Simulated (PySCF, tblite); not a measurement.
# C₅H₁₆GeSi: geometry, infrared bands and NMR shifts

What infrared bands and NMR shifts should C₅H₁₆GeSi (`CC[SiH2][GeH2][CH](C)C`) show?

The runs use tblite 0.8.0 and PySCF 2.14.0, with density-fitted response routines of our own; the level of theory stands in each step. All values are computed, except where a source is named. Atoms are numbered from 0 throughout.

## 1. The starting structure

23 atoms, charge 0, multiplicity 1; geometry from: force field or distance geometry start.

Bonds of the start (Å): C0–C1 1.52, C1–Si2 1.89, Si2–Ge3 2.32, Ge3–C4 1.94, C4–C5 1.50, C4–C6 1.53, C0–H7 1.12, C0–H8 1.11, C0–H9 1.10, C1–H10 1.09, C1–H11 1.11, Si2–H12 1.47, Si2–H13 1.47, Ge3–H14 1.55, Ge3–H15 1.52, C4–H16 1.10, C5–H17 1.12, C5–H18 1.13, C5–H19 1.09, C6–H20 1.12, C6–H21 1.10, C6–H22 1.12.

## 2. Geometry optimisation with GFN2-xTB

Job settings and geometry (Å):

```
{"job": {"kind": "relax", "xc": "GFN2-xTB", "basis": "xTB"}, "charge": 0, "multiplicity": 1}
C     -3.564400    -0.351300    -0.377200
C     -2.803200     0.952500    -0.177300
Si    -1.325100     0.492700     0.902700
Ge     0.284100    -0.326700    -0.557000
C      1.934300    -0.390300     0.468400
C      2.967700    -1.302000    -0.135300
C      2.517100     1.019400     0.459400
H     -4.070200    -0.558400     0.602200
H     -2.848400    -1.176300    -0.593300
H     -4.281800    -0.291700    -1.214200
H     -2.517200     1.414800    -1.123700
H     -3.480200     1.621800     0.390200
H     -0.867200     1.706500     1.594800
H     -1.730700    -0.569000     1.841900
H     -0.130300    -1.714400    -1.108400
H      0.414500     0.686300    -1.685700
H      1.742200    -0.635300     1.523600
H      2.981200    -2.259500     0.440300
H      3.963400    -0.821000     0.080300
H      2.865600    -1.452100    -1.209400
H      3.349800     1.000000     1.210900
H      2.877000     1.244900    -0.560100
H      1.717100     1.736200     0.782700
```

Launch:

```sh
> OMP_NUM_THREADS=1 python probes_run.py task.json out
```

The driver reads the jobs from task.json and runs them one after another.

**Question.** This job is followed by: GFN2-xTB harmonic vibrations, gas phase; GIAO PBE0/pcSseg-1 NMR shielding, non-relativistic, gas phase. Predict these results of the whole session: strongest single infrared mode (GFN2-xTB); zero-point energy (GFN2-xTB); 13C shifts against TMS (PBE0/pcSseg-1, means over atoms taken as alike); 1H shifts against TMS (PBE0/pcSseg-1, means over atoms taken as alike); 29Si shifts against TMS (PBE0/pcSseg-1); 73Ge shifts against GeMe4 (PBE0/pcSseg-1).

As calculated:

| quantity | value |
| --- | --- |
| strongest single infrared mode (GFN2-xTB) | 620 cm⁻¹, 589 km/mol |
| zero-point energy (GFN2-xTB) | 118.0 kcal/mol |
| 13C shifts against TMS (PBE0/pcSseg-1, means over atoms taken as alike) | 24.7, 20.5, 14.0, 5.3 ppm |
| 1H shifts against TMS (PBE0/pcSseg-1, means over atoms taken as alike) | 4.03, 3.57, 1.32, 1.26, 1.13, 0.89 ppm |
| 29Si shifts against TMS (PBE0/pcSseg-1) | -68.4 ppm |
| 73Ge shifts against GeMe4 (PBE0/pcSseg-1) | -223 ppm |

In words: The optimisation took 127 steps and gained 0.702 eV; among the close pairs (by a distance rule), Ge3–C4 changed most, from 1.944 to 2.002 Å. All 63 modes are real, so the xTB geometry is a minimum. The strongest single mode, at 620 cm⁻¹, is spread over several atoms, H12, H15, H13, H14 among them. Unscaled tight-binding wavenumbers are off by several per cent, some by more. Its intensities can rank the bands wrongly. At PBE0/pcSseg-1: Shielding is most anisotropic at Ge3 (span 270 ppm, paramagnetic term -1208 ppm). Spin-orbit coupling is left out, which matters for shieldings and couplings at and beside the heavy atoms.

Wall-clock times with 23 atoms in the input: PBE0/pcSseg-1 NMR shielding in PySCF, 94 s, on one thread of Arm Neoverse N1. The hosts were shared, so the times are rough.
